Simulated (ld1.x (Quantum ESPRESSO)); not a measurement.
# Potentials for Mn that differ in a few settings

One potential is built and tested. Then a few of its settings are changed, to learn what that costs or gains.

The numbers are computed with ld1.x (Quantum ESPRESSO) 7.5 (PBE, fully relativistic, spin-unpolarised reference atom).

1 further run of the same task is left out (set aside as unsound or not needed).

## 1. Settings

The settings as typed:

```
element                 : manganese (Mn, Z = 25)
type                    : PAW
frozen core             : [Ar]
valence charge          : 7
reference configuration : 3d5 4s1 4p1
partial waves           : 4s (bound): rcut 2.00, rcutus 2.20 bohr; 4s channel at 0.45 Ry: rcut 2.00, rcutus 2.20 bohr; 4p (bound): rcut 2.50, rcutus 3.00 bohr; 4p channel at 2.25 Ry: rcut 2.50, rcutus 3.00 bohr; 3d (bound): rcut 1.10, rcutus 1.50 bohr; 3d channel at 4.5 Ry: rcut 1.10, rcutus 1.50 bohr
local potential         : all-electron potential smoothed inside 1.30 bohr (lloc = -1)
core correction         : Bessel-smoothed model core inside 1.00 bohr
augmentation charge     : PSQ, inside the norm-conserving radii
```

The outer shells as boxes (Hund's rule for the drawing; the calculation is spin-unpolarised):

```
[Ar] core
3d [↑ ][↑ ][↑ ][↑ ][↑ ]
4s [↑ ]
4p [↑ ][  ][  ]
```

## 2. Generation of the first potential

Mn.in reads:

```
 &input
   title='Mn', zed=25., rel=2, dft='PBE', iswitch=3,
   config='[Ar] 3d5 4s1 4p1', rel_dist='average',
   nld=5, rlderiv=3.25, eminld=-3.0, emaxld=5.0, deld=0.02
 /
 &inputp
   pseudotype=3, lpaw=.true., tm=.true., lloc=-1, rcloc=1.30,
   nlcc=.true., new_core_ps=.true., rcore=1.00,
   which_augfun='PSQ', rmatch_augfun_nc=.true.,
   file_pseudopw='Mn.UPF', file_wfcaegen='ae.wfc', file_wfcncgen='nc.wfc', file_beta='beta', file_chi='chi', file_wfcusgen='us.wfc'
 /
6
4S  1  0   1.00   0.00  2.00  2.20  0.0
4S  1  0   0.00   0.45  2.00  2.20  0.0
4P  2  1   1.00   0.00  2.50  3.00  0.0
4P  2  1   0.00   2.25  2.50  3.00  0.0
3D  3  2   5.00   0.00  1.10  1.50  0.0
3D  3  2   0.00   4.50  1.10  1.50  0.0
 &test
   configts(1)='3d5 4s1 4p1'
 /
```

On the command line:

```console
$ ld1.x < Mn.in > Mn.out
```

The output, Mn.out (without the banner and most projector matrices):

```text
     Program LD1 v.7.5
     --------------------------- All-electron run ----------------------------

     Mn
     dirac relativistic calculation

     atomic number is 25.00
     dft =PBE   lsd =0 sic =0 latt =0  beta=0.20 tr2=1.0E-14
     Exchange-correlation= PBE
                           (   1   4   3   4   0   0   0)
     mesh =1187 r(mesh) = 100.09544 a.u. xmin = -7.00 dx = 0.01250
     1 Ry =  13.60569312 eV, c = 137.03599908

     n l j   nl                  e(Ry)          e(Ha)          e(eV)
     Spin orbit split results
     1 0 0.5 1S 1( 2.00)      -472.5874      -236.2937     -6429.8788
     2 0 0.5 2S 1( 2.00)       -54.7782       -27.3891      -745.2954
     2 1 0.5 2P 1( 2.00)       -46.9308       -23.4654      -638.5255
     2 1 1.5 2P 1( 4.00)       -46.1641       -23.0821      -628.0950
     3 0 0.5 3S 1( 2.00)        -6.4302        -3.2151       -87.4877
     3 1 0.5 3P 1( 2.00)        -4.1940        -2.0970       -57.0618
     3 1 1.5 3P 1( 4.00)        -4.1007        -2.0503       -55.7925
     3 2 1.5 3D 1( 2.00)        -0.6178        -0.3089        -8.4061
     3 2 2.5 3D 1( 3.00)        -0.6091        -0.3045        -8.2869
     4 0 0.5 4S 1( 1.00)        -0.4478        -0.2239        -6.0926
     4 1 0.5 4P 1( 0.33)        -0.1580        -0.0790        -2.1494
     4 1 1.5 4P 1( 0.67)        -0.1546        -0.0773        -2.1030
     Averaged results
     1 0     1S 1( 2.00)      -472.5874      -236.2937     -6429.8788
     2 0     2S 1( 2.00)       -54.7782       -27.3891      -745.2954
     2 1     2P 1( 6.00)       -46.4197       -23.2098      -631.5719
     3 0     3S 1( 2.00)        -6.4302        -3.2151       -87.4877
     3 1     3P 1( 6.00)        -4.1318        -2.0659       -56.2156
     3 2     3D 1( 5.00)        -0.6126        -0.3063        -8.3346
     4 0     4S 1( 1.00)        -0.4478        -0.2239        -6.0926
     4 1     4P 1( 1.00)        -0.1557        -0.0779        -2.1185

     final scf error:  8.3E-15 reached in  27 iterations

     Etot =   -2316.350858 Ry,   -1158.175429 Ha,  -31515.558942 eV

     Ekin =    2346.030487 Ry,    1173.015243 Ha,   31919.370858 eV
     Encl =   -5531.172633 Ry,   -2765.586316 Ha,  -75255.437453 eV
     Eh   =     972.604257 Ry,     486.302128 Ha,   13232.955045 eV
     Exc  =    -103.812969 Ry,     -51.906484 Ha,   -1412.447392 eV

     normalization and overlap integrals

     s(1S/1S) =  1.000000  <r> =   0.0609  <r2> =    0.0050  r(max) =   0.0400
     s(2S/2S) =  1.000000  <r> =   0.2792  <r2> =    0.0922  r(max) =   0.2331
     s(2P/2P) =  1.000000  <r> =   0.2451  <r2> =    0.0740  r(max) =   0.1861
     s(2P/2P) =  1.000000  <r> =   0.2480  <r2> =    0.0756  r(max) =   0.1885
     s(3S/3S) =  1.000000  <r> =   0.8516  <r2> =    0.8373  r(max) =   0.7361
     s(3P/3P) =  1.000000  <r> =   0.8982  <r2> =    0.9518  r(max) =   0.7454
     s(3P/3P) =  1.000000  <r> =   0.9072  <r2> =    0.9710  r(max) =   0.7547
     s(3D/3D) =  1.000000  <r> =   1.2013  <r2> =    1.9343  r(max) =   0.7642
     s(3D/3D) =  1.000000  <r> =   1.2075  <r2> =    1.9557  r(max) =   0.7642
     s(4S/4S) =  1.000000  <r> =   3.0144  <r2> =   10.5314  r(max) =   2.4747
     s(4P/4P) =  1.000000  <r> =   4.2162  <r2> =   21.1448  r(max) =   3.2580
     s(4P/4P) =  1.000000  <r> =   4.2613  <r2> =   21.5968  r(max) =   3.2990

     ------------------------ End of All-electron run ------------------------

     --------------------- Generating PAW atomic setup --------------------

      Generating local potential from pseudized AE potential:
      Matching radius rcloc =   1.3000

      Local pseudo, rcloc= 1.292 Estimated cut-off energy=    14.80 Ry

      Computing core charge for nlcc:

       r > 1.01 : true rho core
      Core charge pseudized with two Bessel functions
      Integrated core pseudo-charge :  10.45

     Fully relativistic calculation: |psi|^2

     Wfc 4S LC norm =  0.99996958 SC norm =  0.00002899 missing  0.00000143
     Speed at rcutus      0.566 a.u.,  v/c =  0.004128,  (v/c)^2 =  0.00001704

     Wfc 4P LC norm =  0.99998456 SC norm =  0.00001534 missing  0.00000010
     Speed at rcutus      0.371 a.u.,  v/c =  0.002706,  (v/c)^2 =  0.00000732

     Wfc 4P LC norm =  0.99998487 SC norm =  0.00001243 missing  0.00000271
     Speed at rcutus      0.369 a.u.,  v/c =  0.002694,  (v/c)^2 =  0.00000726

     Wfc 3D LC norm =  0.99983346 SC norm =  0.00016653 missing  0.00000001
     Speed at rcutus      0.950 a.u.,  v/c =  0.006933,  (v/c)^2 =  0.00004806

     Wfc 3D LC norm =  0.99983464 SC norm =  0.00016513 missing  0.00000022
     Speed at rcutus      0.954 a.u.,  v/c =  0.006960,  (v/c)^2 =  0.00004844
      Wfc-us  4S rcutus= 2.184  Estimated cut-off energy=     8.94 Ry
      Wfc-us  4S rcutus= 2.184  Estimated cut-off energy=    10.20 Ry
      Wfc-us  4P rcutus= 3.023  Estimated cut-off energy=     8.09 Ry
      Wfc-us  4P rcutus= 3.023  Estimated cut-off energy=     8.08 Ry
      Wfc-us  4P rcutus= 3.023  Estimated cut-off energy=    16.12 Ry
      Wfc-us  4P rcutus= 3.023  Estimated cut-off energy=    16.01 Ry
      Wfc-us  3D rcutus= 1.501  Estimated cut-off energy=    51.27 Ry
      Wfc-us  3D rcutus= 1.501  Estimated cut-off energy=    51.26 Ry
      Wfc-us  3D rcutus= 1.501  Estimated cut-off energy=    44.76 Ry
      Wfc-us  3D rcutus= 1.501  Estimated cut-off energy=    44.71 Ry

     Required augmentation: PSQ   radius:    3.000000

     Q pseudized with Bessel functions
     Expected ecutrho=     359.4658 due to l1=  1   l2=  2

     Estimated PAW energy = -123.476240 Ryd

     The PAW screened D coefficients
     0.54659     0.64027     0.00000     0.00000     0.00000     0.00000
     0.00000     0.00000     0.00000     0.00000
     0.64027     0.75097     0.00000     0.00000     0.00000     0.00000
     0.00000     0.00000     0.00000     0.00000
     0.00000     0.00000     0.21346     0.00000     0.37051     0.00000
     0.00000     0.00000     0.00000     0.00000
     0.00000     0.00000     0.00000     0.20646     0.00000     0.36234
     0.00000     0.00000     0.00000     0.00000
     0.00000     0.00000     0.37051     0.00000     0.75481     0.00000
     0.00000     0.00000     0.00000     0.00000
     0.00000     0.00000     0.00000     0.36234     0.00000     0.74842
     0.00000     0.00000     0.00000     0.00000
     0.00000     0.00000     0.00000     0.00000     0.00000     0.00000
    -1.31203     0.00000    -0.10931     0.00000
     0.00000     0.00000     0.00000     0.00000     0.00000     0.00000
     0.00000    -1.30053     0.00000    -0.11158
     0.00000     0.00000     0.00000     0.00000     0.00000     0.00000
    -0.10931     0.00000     0.87289     0.00000
     0.00000     0.00000     0.00000     0.00000     0.00000     0.00000
     0.00000    -0.11158     0.00000     0.87102

     The PAW descreened D coefficients (US)
     0.69060     0.69374     0.00000     0.00000     0.00000     0.00000
     0.00000     0.00000     0.00000     0.00000
     0.69374     0.69696     0.00000     0.00000     0.00000     0.00000
     0.00000     0.00000     0.00000     0.00000
     0.00000     0.00000     0.15787     0.00000     0.92413     0.00000
     0.00000     0.00000     0.00000     0.00000
     0.00000     0.00000     0.00000     0.16200     0.00000     0.54676
     0.00000     0.00000     0.00000     0.00000
     0.00000     0.00000     0.92413     0.00000    -0.11532     0.00000
     0.00000     0.00000     0.00000     0.00000
     0.00000     0.00000     0.00000     0.54676     0.00000    -0.10153
     0.00000     0.00000     0.00000     0.00000
     0.00000     0.00000     0.00000     0.00000     0.00000     0.00000
     3.19693     0.00000     3.70696     0.00000
     0.00000     0.00000     0.00000     0.00000     0.00000     0.00000
     0.00000     3.16187     0.00000     3.68866
     0.00000     0.00000     0.00000     0.00000     0.00000     0.00000
     3.70696     0.00000     5.85850     0.00000
     0.00000     0.00000     0.00000     0.00000     0.00000     0.00000
     0.00000     3.68866     0.00000     5.50790

     ------------------- End of pseudopotential generation -------------------

     [... the all-electron block is printed once more ...]


     Computing logarithmic derivative in   3.23780
     Computing logarithmic derivative in   3.23780
     Computing the partial wave expansion
     R is outside the sphere for l=    0 j= 0.50
     R is outside the sphere for l=    0 j= 0.50
     R is outside the sphere for l=    1 j= 0.50
     R is outside the sphere for l=    1 j= 0.50
     R is outside the sphere for l=    1 j= 1.50
     R is outside the sphere for l=    1 j= 1.50
     R is outside the sphere for l=    2 j= 1.50
     R is outside the sphere for l=    2 j= 1.50
     R is outside the sphere for l=    2 j= 2.50
     R is outside the sphere for l=    2 j= 2.50

     ---------------------- Testing the pseudopotential ----------------------

     Mn
     dirac relativistic calculation

     atomic number is 25.00   valence charge is  7.00
     dft = SLA  PW   PBX  PBC   lsd =0 sic =0 latt =0  beta=0.20 tr2=1.0E-14
     mesh =1187 r(mesh) = 100.09544 xmin = -7.00 dx = 0.01250

     n l  j  nl             e AE (Ry)       e PS (Ry)    De AE-PS (Ry)
     3 2 1.5 3D   1( 2.00)       -0.61784       -0.61784        0.00000
     3 2 2.5 3D   1( 3.00)       -0.60908       -0.60909        0.00001
     1 0 0.5 4S   1( 1.00)       -0.44780       -0.44780        0.00000
     2 1 0.5 4P   1( 0.33)       -0.15798       -0.15798       -0.00000
     2 1 1.5 4P   1( 0.67)       -0.15457       -0.15457        0.00000

     eps = 5.6E-16  iter =  4

     Etot =   -2316.350858 Ry,   -1158.175429 Ha,  -31515.558942 eV
     Etotps =  -123.476253 Ry,     -61.738127 Ha,   -1679.980012 eV

     Ekin =      65.812536 Ry,      32.906268 Ha,     895.425166 eV
     Encl =    -112.645258 Ry,     -56.322629 Ha,   -1532.616814 eV
     Ehrt =      27.169432 Ry,      13.584716 Ha,     369.658955 eV
     Ecxc =    -103.812963 Ry,     -51.906482 Ha,   -1412.447319 eV
     (Ecc =     -19.797046 Ry,      -9.898523 Ha,    -269.352538 eV)

     ---------------------- End of pseudopotential test ----------------------
```

It took 3.8 s on 1 thread, shared host. (Generation and the later configuration tests together.)

## 3. Transferability test

Mn.test.in reads:

```
 &input
   title='Mn', zed=25., rel=2, dft='PBE', iswitch=2,
   config='[Ar] 3d5 4s1 4p1', rel_dist='average'
 /
 &test
   file_pseudo='Mn.UPF', nconf=8,
   configts(1)='3d5 4s1 4p1',
   configts(2)='3d5 4s2 4p0',
   configts(3)='3d5 4s1 4p0',
   configts(4)='3d5 4s0 4p0',
   configts(5)='3d3 4s0 4p0',
   configts(6)='3d5 4s0 4p1',
   configts(7)='3d6 4s0 4p0',
   configts(8)='3d4 4s2 4p1'
 /
```

On the command line:

```console
$ ld1.x < Mn.test.in > Mn.test.out
```

Mn.test.out, the pseudopotential blocks:

```text
     ---------------------- Testing the pseudopotential ----------------------

     Mn
     dirac relativistic calculation

     atomic number is 25.00   valence charge is  7.00
     dft =SLA  PW   PBX  PBC   lsd =0 sic =0 latt =0  beta=0.20 tr2=1.0E-14
     mesh =1187 r(mesh) = 100.09544 xmin = -7.00 dx = 0.01250

     n l  j  nl             e AE (Ry)       e PS (Ry)    De AE-PS (Ry)
     3 2 1.5 3D   1( 2.00)       -0.61784       -0.61784        0.00000
     3 2 2.5 3D   1( 3.00)       -0.60908       -0.60909        0.00001
     1 0 0.5 4S   1( 1.00)       -0.44780       -0.44780        0.00000
     2 1 0.5 4P   1( 0.33)       -0.15798       -0.15798       -0.00000
     2 1 1.5 4P   1( 0.67)       -0.15457       -0.15457        0.00000

     eps = 5.5E-16  iter =  4

     Etot =   -2316.350858 Ry,   -1158.175429 Ha,  -31515.558942 eV
     Etotps =  -123.476253 Ry,     -61.738127 Ha,   -1679.980012 eV

     Ekin =      65.812536 Ry,      32.906268 Ha,     895.425166 eV
     Encl =    -112.645258 Ry,     -56.322629 Ha,   -1532.616814 eV
     Ehrt =      27.169432 Ry,      13.584716 Ha,     369.658955 eV
     Ecxc =    -103.812963 Ry,     -51.906482 Ha,   -1412.447319 eV
     (Ecc =     -19.797046 Ry,      -9.898523 Ha,    -269.352538 eV)

     ---------------------- End of pseudopotential test ----------------------

     ---------------------- Testing the pseudopotential ----------------------

     Mn
     [...]
     n l  j  nl             e AE (Ry)       e PS (Ry)    De AE-PS (Ry)
     3 2 1.5 3D   1( 2.00)       -0.50290       -0.50303        0.00014
     3 2 2.5 3D   1( 3.00)       -0.49423       -0.49437        0.00014
     1 0 0.5 4S   1( 2.00)       -0.37531       -0.37521       -0.00010
     2 1 0.5 4P   1( 0.00)       -0.10266       -0.10265       -0.00001
     2 1 1.5 4P   1( 0.00)       -0.09977       -0.09976       -0.00001

     eps = 7.8E-15  iter = 10

     Etot =   -2316.634342 Ry,   -1158.317171 Ha,  -31519.415932 eV
     Etotps =  -123.759697 Ry,     -61.879848 Ha,   -1683.836453 eV
     dEtot_ae =      -0.283484 Ry
     dEtot_ps =      -0.283443 Ry,   Delta E=      -0.000040 Ry

     [...]
     ---------------------- End of pseudopotential test ----------------------

     ---------------------- Testing the pseudopotential ----------------------

     Mn
     [...]
     n l  j  nl             e AE (Ry)       e PS (Ry)    De AE-PS (Ry)
     3 2 1.5 3D   1( 2.00)       -1.10100       -1.10028       -0.00072
     3 2 2.5 3D   1( 3.00)       -1.09216       -1.09145       -0.00071
     1 0 0.5 4S   1( 1.00)       -0.87291       -0.87302        0.00011
     2 1 0.5 4P   1( 0.00)       -0.53219       -0.53230        0.00012
     2 1 1.5 4P   1( 0.00)       -0.52692       -0.52703        0.00011

     eps = 3.5E-16  iter =  7

     Etot =   -2316.015773 Ry,   -1158.007886 Ha,  -31510.999874 eV
     Etotps =  -123.141138 Ry,     -61.570569 Ha,   -1675.420530 eV
     dEtot_ae =       0.335085 Ry
     dEtot_ps =       0.335116 Ry,   Delta E=      -0.000030 Ry

     [...]
     ---------------------- End of pseudopotential test ----------------------

     ---------------------- Testing the pseudopotential ----------------------

     Mn
     [...]
     n l  j  nl             e AE (Ry)       e PS (Ry)    De AE-PS (Ry)
     3 2 1.5 3D   1( 2.00)       -1.79275       -1.79298        0.00023
     3 2 2.5 3D   1( 3.00)       -1.78368       -1.78392        0.00025
     1 0 0.5 4S   1( 0.00)       -1.42849       -1.42920        0.00071
     2 1 0.5 4P   1( 0.00)       -1.02628       -1.02712        0.00083
     2 1 1.5 4P   1( 0.00)       -1.01851       -1.01929        0.00079

     eps = 6.7E-15  iter =  9

     Etot =   -2314.869273 Ry,   -1157.434636 Ha,  -31495.400945 eV
     Etotps =  -121.994267 Ry,     -60.997133 Ha,   -1659.816558 eV
     dEtot_ae =       1.481585 Ry
     dEtot_ps =       1.481987 Ry,   Delta E=      -0.000401 Ry

     [...]
     ---------------------- End of pseudopotential test ----------------------

     ---------------------- Testing the pseudopotential ----------------------

     Mn
     [...]
     n l  j  nl             e AE (Ry)       e PS (Ry)    De AE-PS (Ry)
     3 2 1.5 3D   1( 1.20)       -4.47009       -4.64577        0.17568  !
     3 2 2.5 3D   1( 1.80)       -4.45833       -4.63341        0.17508  !
     1 0 0.5 4S   1( 0.00)       -3.10585       -3.14691        0.04105  !
     2 1 0.5 4P   1( 0.00)       -2.54070       -2.62435        0.08365  !
     2 1 1.5 4P   1( 0.00)       -2.52496       -2.61051        0.08556  !

     eps = 5.8E-18  iter =  7

     Etot =   -2308.748333 Ry,   -1154.374167 Ha,  -31412.121322 eV
     Etotps =  -115.737531 Ry,     -57.868766 Ha,   -1574.689334 eV
     dEtot_ae =       7.602525 Ry
     dEtot_ps =       7.738722 Ry,   Delta E=      -0.136197 Ry

     [...]
     ---------------------- End of pseudopotential test ----------------------

     ---------------------- Testing the pseudopotential ----------------------

     Mn
     [...]
     n l  j  nl             e AE (Ry)       e PS (Ry)    De AE-PS (Ry)
     3 2 1.5 3D   1( 2.00)       -1.19883       -1.19849       -0.00034
     3 2 2.5 3D   1( 3.00)       -1.18991       -1.18959       -0.00032
     1 0 0.5 4S   1( 0.00)       -0.93302       -0.93315        0.00014
     2 1 0.5 4P   1( 0.33)       -0.58429       -0.58437        0.00008
     2 1 1.5 4P   1( 0.67)       -0.57874       -0.57881        0.00007

     eps = 9.7E-15  iter = 10

     Etot =   -2315.667420 Ry,   -1157.833710 Ha,  -31506.260297 eV
     Etotps =  -122.792750 Ry,     -61.396375 Ha,   -1670.680477 eV
     dEtot_ae =       0.683438 Ry
     dEtot_ps =       0.683503 Ry,   Delta E=      -0.000065 Ry

     [...]
     ---------------------- End of pseudopotential test ----------------------

     ---------------------- Testing the pseudopotential ----------------------

     Mn
     [...]
     n l  j  nl             e AE (Ry)       e PS (Ry)    De AE-PS (Ry)
     3 2 1.5 3D   1( 2.40)       -0.79153       -0.78147       -0.01007  !
     3 2 2.5 3D   1( 3.60)       -0.78369       -0.77376       -0.00992  !
     1 0 0.5 4S   1( 0.00)       -0.76251       -0.76544        0.00293
     2 1 0.5 4P   1( 0.00)       -0.45439       -0.45730        0.00291
     2 1 1.5 4P   1( 0.00)       -0.45011       -0.45299        0.00288

     eps = 7.2E-15  iter =  8

     Etot =   -2316.133585 Ry,   -1158.066792 Ha,  -31512.602783 eV
     Etotps =  -123.250682 Ry,     -61.625341 Ha,   -1676.910957 eV
     dEtot_ae =       0.217274 Ry
     dEtot_ps =       0.225571 Ry,   Delta E=      -0.008298 Ry

     [...]
     ---------------------- End of pseudopotential test ----------------------

     ---------------------- Testing the pseudopotential ----------------------

     Mn
     [...]
     n l  j  nl             e AE (Ry)       e PS (Ry)    De AE-PS (Ry)
     3 2 1.5 3D   1( 1.60)       -0.96105       -0.99060        0.02955  !
     3 2 2.5 3D   1( 2.40)       -0.95119       -0.98056        0.02937  !
     1 0 0.5 4S   1( 2.00)       -0.52820       -0.52849        0.00029
     2 1 0.5 4P   1( 0.33)       -0.19587       -0.19626        0.00039
     2 1 1.5 4P   1( 0.67)       -0.19124       -0.19162        0.00038

     eps = 6.9E-15  iter = 16

     Etot =   -2316.061025 Ry,   -1158.030512 Ha,  -31511.615559 eV
     Etotps =  -123.173504 Ry,     -61.586752 Ha,   -1675.860901 eV
     dEtot_ae =       0.289833 Ry
     dEtot_ps =       0.302749 Ry,   Delta E=      -0.012916 Ry

     [...]
     ---------------------- End of pseudopotential test ----------------------
```

The tests as a table, with energies relative to 3d5 4s1 4p1. The frozen-core shift comes from a second all-electron run, not shown, with the core orbitals held at their reference shape; it is that run's ΔE less the relaxed one.

```csv
valence configuration,charge,ΔE all-electron (eV),error AE − PS (meV),frozen-core shift (meV)
3d5 4s2 4p0,0,-3.857,-0.5,+0.5
3d5 4s1 4p0,+1,4.559,-0.4,+0.4
3d5 4s0 4p0,+2,20.158,-5.5,+4.2
3d3 4s0 4p0,+4,103.438,-1853,+1854
3d5 4s0 4p1,+1,9.299,-0.9,+1.2
3d6 4s0 4p0,+1,2.956,-113,+114
3d4 4s2 4p1,0,3.943,-176,+199
```

## 4. Scattering by logarithmic derivatives

Taken from the files of the generation run. The phase is arctan(r·u′/u) with u = r·R, unwrapped, with energies in Ry. A pole is an energy at which the radial function vanishes at the test radius. The pseudo phase is shifted by a multiple of π to meet the all-electron one at the reference energy. Levels narrower than the energy grid can be missing from the poles. The last column is the largest difference on the grid between −1 and +1 Ry.

| channel | radius (bohr) | reference (Ry) | poles AE | poles PS | window around the reference with phases within 0.05 rad (Ry) | largest difference near zero (rad) |
| --- | --- | --- | --- | --- | --- | --- |
| s | 3.24 | -0.45 | 0.37 | 0.37 | the whole range | 0.000 |
| p1/2 | 3.24 | -0.16 | 1.08 | 1.08, 3.41 | below 2.9 | 0.001 |
| p3/2 | 3.24 | -0.15 | 1.11 | 1.10, 3.32 | below 2.9 | 0.001 |
| d3/2 | 3.24 | -0.62 | -0.57, 2.43 | -0.57, 2.44 | the whole range | 0.020 |
| d5/2 | 3.24 | -0.61 | -0.56, 2.44 | -0.56, 2.44 | the whole range | 0.020 |

Phases (rad) along the scan:

```csv
E (Ry),d3/2 AE,d3/2 PS,d5/2 AE,d5/2 PS
-3.00,1.393,1.393,1.393,1.393
-2.52,1.377,1.377,1.377,1.377
-2.04,1.355,1.355,1.355,1.355
-1.56,1.322,1.322,1.322,1.322
-1.08,1.258,1.258,1.258,1.258
-0.60,-1.395,-1.395,-1.306,-1.306
-0.12,-1.925,-1.924,-1.922,-1.921
0.36,-2.199,-2.195,-2.194,-2.190
0.84,-3.251,-3.231,-3.237,-3.217
1.32,-4.312,-4.306,-4.308,-4.302
1.80,-4.574,-4.572,-4.573,-4.570
2.28,-4.687,-4.685,-4.686,-4.684
2.76,-4.763,-4.761,-4.762,-4.761
3.24,-4.837,-4.836,-4.835,-4.834
3.72,-4.944,-4.943,-4.942,-4.941
4.20,-5.214,-5.213,-5.206,-5.206
4.68,-6.591,-6.590,-6.560,-6.558
```

(Part 1 of 2 ends here.)
